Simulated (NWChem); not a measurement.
# the pair GeH2ClF···N2O: a chain of runs

Aim: the energy (singlet GeN2H2ClOF, MP2/pcseg-1), then a single-point energy (singlet GeH2ClF, MP2/pcseg-1), then the energy (singlet N2O, MP2/pcseg-1), then a single-point energy (singlet GeH2ClF, MP2/pcseg-1), then the energy (singlet N2O, MP2/pcseg-1) of ClFGeH2N2O and its partners. 

The calculation is run with NWChem 7.3.0.

**1. Starting point**

GeN2H2ClOF: 8 atoms, total charge 0, spin state singlet. The two molecules were placed rigidly side by side, at 1.3 times their contact distance; the pair isn't optimised.

Bond lengths: F1–Ge2 1.730 Å, Ge2–Cl3 2.133 Å, N6–N7 1.118 Å, N7–O8 1.174 Å, Ge2–H4 1.528 Å, Ge2–H5 1.528 Å. Angles: F1–Ge2–Cl3 106.4°, N6–N7–O8 180.0°, F1–Ge2–H4 107.1°, F1–Ge2–H5 107.1°, Cl3–Ge2–H4 109.1°, Cl3–Ge2–H5 109.1°, H4–Ge2–H5 117.4°.

**2. The energy at MP2/pcseg-1 (run 1)**

The input, m1.nw:

```
start m1
title "ClFGeH2N2O energy"
memory total 2200 mb
geometry noautosym nocenter noautoz
   F       -0.251980      -0.493280       1.596900
   Ge       0.129920      -0.074480      -0.037200
   Cl      -1.400280       1.259620      -0.690600
   H        0.057620      -1.360780      -0.859100
   H        1.464720       0.668920      -0.010000
   N       -3.386470      -3.194970       0.892720
   N       -3.426890      -4.167080       1.443890
   O       -3.469270      -5.187960       2.022840
end
basis spherical bse
   F library pcseg-1
   Ge library pcseg-1
   Cl library pcseg-1
   H library pcseg-1
   N library pcseg-1
   O library pcseg-1
end
scf
   thresh 1e-08
   maxiter 80
   noprint "final vectors analysis"
end
mp2
   freeze core 18
   tight
end
task mp2 energy
```

Started as:

```bash
nwchem m1.nw > m1.out
```

Output:

```text
[...]
  functions       =   111
[...]
  wavefunction    = RHF
[...]
         Total SCF energy =  -2818.828343295208
      One-electron energy =  -4850.009921499393
      Two-electron energy =   1564.459297493956
 Nuclear repulsion energy =    466.722280710229
        Time for solution =     34.4s
[...]
          Total MP2 energy         -2819.780755606844
[...]
```

Wall time 41 s (1 thread of Intel Xeon 6975P-C (Granite Rapids), shared host); peak memory 0.45 GiB.

**3. GeH2ClF: a single-point energy at MP2/pcseg-1 (run 2)**

The input, a.nw:

```
start a
title "ClFGeH2"
memory stack 880 mb heap 220 mb global 1100 mb
geometry noautosym nocenter noautoz
  F       -0.251980      -0.493280       1.596900
  Ge       0.129920      -0.074480      -0.037200
  Cl      -1.400280       1.259620      -0.690600
  H        0.057620      -1.360780      -0.859100
  H        1.464720       0.668920      -0.010000
end
basis spherical bse
  * library pcseg-1
end
scf
  nopen 0
  rhf
  thresh 1e-08
  maxiter 80
  noprint "final vectors analysis"
end
mp2
  freeze core 15
  tight
end
task mp2
```

Started as:

```bash
nwchem a.nw > a.out
```

Output:

```text
[...]
  functions       =    69
[...]
  wavefunction    = RHF
[...]
         Total SCF energy =  -2635.202170751317
      One-electron energy =  -4230.323053614718
      Two-electron energy =   1313.938255739419
 Nuclear repulsion energy =    281.182627123982
        Time for solution =     18.6s
[...]
          Total MP2 energy         -2635.626390083588
[...]
```

Run time: 23 s. Hardware: 1 thread of Intel Xeon 6975P-C (Granite Rapids), shared host; peak memory 0.15 GiB.

**4. N2O: a single-point energy at MP2/pcseg-1 (run 3)**

The input, mymol.nw:

```
start mymol
title "N2O"
memory total 2200 mb

geometry units au noautosym nocenter noautoz
   N     -6.39950083    -6.03761828     1.68699631
   N     -6.47588356    -7.87463994     2.72855665
   O     -6.55597015    -9.80382355     3.82261359
end

basis spherical bse
   * library pcseg-1
end

scf
   singlet
   rhf
   thresh 1e-08
   maxiter 80
   print low
end

mp2
   freeze core 3
   tight
end

task mp2
```

Started as:

```bash
nwchem mymol.nw > mymol.out
```

Output:

```text
[...]
  functions       =    42
[...]
  wavefunction    = RHF
[...]
         Total SCF energy =   -183.625875490986
      One-electron energy =   -371.293359869408
      Two-electron energy =    126.319676094977
 Nuclear repulsion energy =     61.347808283444
        Time for solution =      1.1s
[...]
          Total MP2 energy          -184.153721376998
[...]
```

Run time: 1.9 s. Hardware: 1 thread of Intel Xeon 6975P-C (Granite Rapids), shared host; peak memory 0.1 GiB.

**5. GeH2ClF among ghost functions: the energy at MP2/pcseg-1 (with ghost functions) (run 4)**

The input, input.nw:

```
START input
TITLE "ClFGeH2 mp2"
memory total 2200 mb

GEOMETRY units au noautosym nocenter noautoz
   F   -0.47617319  -0.93216410   3.01770365
   Ge   0.24551322  -0.14074680  -0.07029781
   Cl  -2.64614570   2.38033682  -1.30504486
   H    0.10888602  -2.57150152  -1.62346371
   H    2.76791965   1.26407560  -0.01889726
   bqN     -6.399501    -6.037618     1.686996
   bqN     -6.475884    -7.874640     2.728557
   bqO     -6.555970    -9.803824     3.822614
END

BASIS spherical bse
   F library pcseg-1
   Ge library pcseg-1
   Cl library pcseg-1
   H library pcseg-1
   bqN library N pcseg-1
   bqO library O pcseg-1
END

SCF
   thresh 1e-08
   maxiter 80
   noprint "final vectors analysis"
END

MP2
   freeze core 15
   tight
END

TASK mp2 energy
```

Started as:

```bash
nwchem input.nw > input.out
```

Output:

```text
[...]
  functions       =   111
[...]
  wavefunction    = RHF
[...]
         Total SCF energy =  -2635.202224269888
      One-electron energy =  -4230.324125089943
      Two-electron energy =   1313.939293989593
 Nuclear repulsion energy =    281.182606830462
        Time for solution =     28.2s
[...]
          Total MP2 energy         -2635.626464296787
[...]
```

Wall time 35 s (1 thread of Intel Xeon 6975P-C (Granite Rapids), shared host); peak memory 0.36 GiB.

**6. N2O among ghost functions: the energy at MP2/pcseg-1 (with ghost functions) (run 5)**

The input, geom.nw:

```
echo
start geom
title "N2O energy"
memory stack 880 mb heap 220 mb global 1100 mb
charge 0

geometry noautosym nocenter noautoz
  N       -3.386470      -3.194970       0.892720
  N       -3.426890      -4.167080       1.443890
  O       -3.469270      -5.187960       2.022840
  bqF     -0.251980    -0.493280     1.596900
  bqGe     0.129920    -0.074480    -0.037200
  bqCl    -1.400280     1.259620    -0.690600
  bqH      0.057620    -1.360780    -0.859100
  bqH      1.464720     0.668920    -0.010000
end

basis spherical bse
  N library pcseg-1
  O library pcseg-1
  bqF library F pcseg-1
  bqGe library Ge pcseg-1
  bqCl library Cl pcseg-1
  bqH library H pcseg-1
end

scf
  thresh 1e-08
  maxiter 80
  print low
end

mp2
  freeze core 3
  tight
end

task mp2 energy
```

Started as:

```bash
nwchem geom.nw > geom.out
```

Output:

```text
[...]
  functions       =   111
[...]
  wavefunction    = RHF
[...]
         Total SCF energy =   -183.625946441595
      One-electron energy =   -371.290640001946
      Two-electron energy =    126.316880904655
 Nuclear repulsion energy =     61.347812655696
        Time for solution =     17.8s
[...]
          Total MP2 energy          -184.153866557848
[...]
```

Run time: 24 s. Hardware: 1 thread of Intel Xeon 6975P-C (Granite Rapids), shared host; peak memory 0.27 GiB.

**7. Results**

```
                                                                                                                  quantity           value
                                                                                          run 1, MP2/pcseg-1: total energy  -2819.78076 Eh
                                                          run 1, MP2/pcseg-1: correlation energy (18 core orbitals frozen)      -952.4 mEh
                                                                                                     GeH2ClF: total energy  -2635.62639 Eh
                                                                     GeH2ClF: correlation energy (15 core orbitals frozen)      -424.2 mEh
                                                                                                         N2O: total energy   -184.15372 Eh
                                                                          N2O: correlation energy (3 core orbitals frozen)      -527.8 mEh
                                                                               GeH2ClF among ghost functions: total energy  -2635.62646 Eh
                                               GeH2ClF among ghost functions: correlation energy (15 core orbitals frozen)      -424.2 mEh
                                                                                   N2O among ghost functions: total energy   -184.15387 Eh
                                                    N2O among ghost functions: correlation energy (3 core orbitals frozen)      -527.9 mEh
              interaction energy of the rigid parts GeH2ClF and N2O (parts in their own basis; closest atoms 4.20 Å apart)       -0.018 eV
interaction energy of the rigid parts GeH2ClF and N2O (parts in the whole basis, counterpoise; closest atoms 4.20 Å apart)       -0.012 eV
```

The interaction energy of the rigid parts GeH2ClF and N2O (parts in their own basis; closest atoms 4.20 Å apart) is −0.02 eV (−0.4 kcal/mol). Without counterpoise this holds the superposition error of the basis. The interaction energy of the rigid parts GeH2ClF and N2O (parts in the whole basis, counterpoise; closest atoms 4.20 Å apart) is −0.01 eV (−0.3 kcal/mol). The basis-set superposition error is 0.6 kJ/mol.
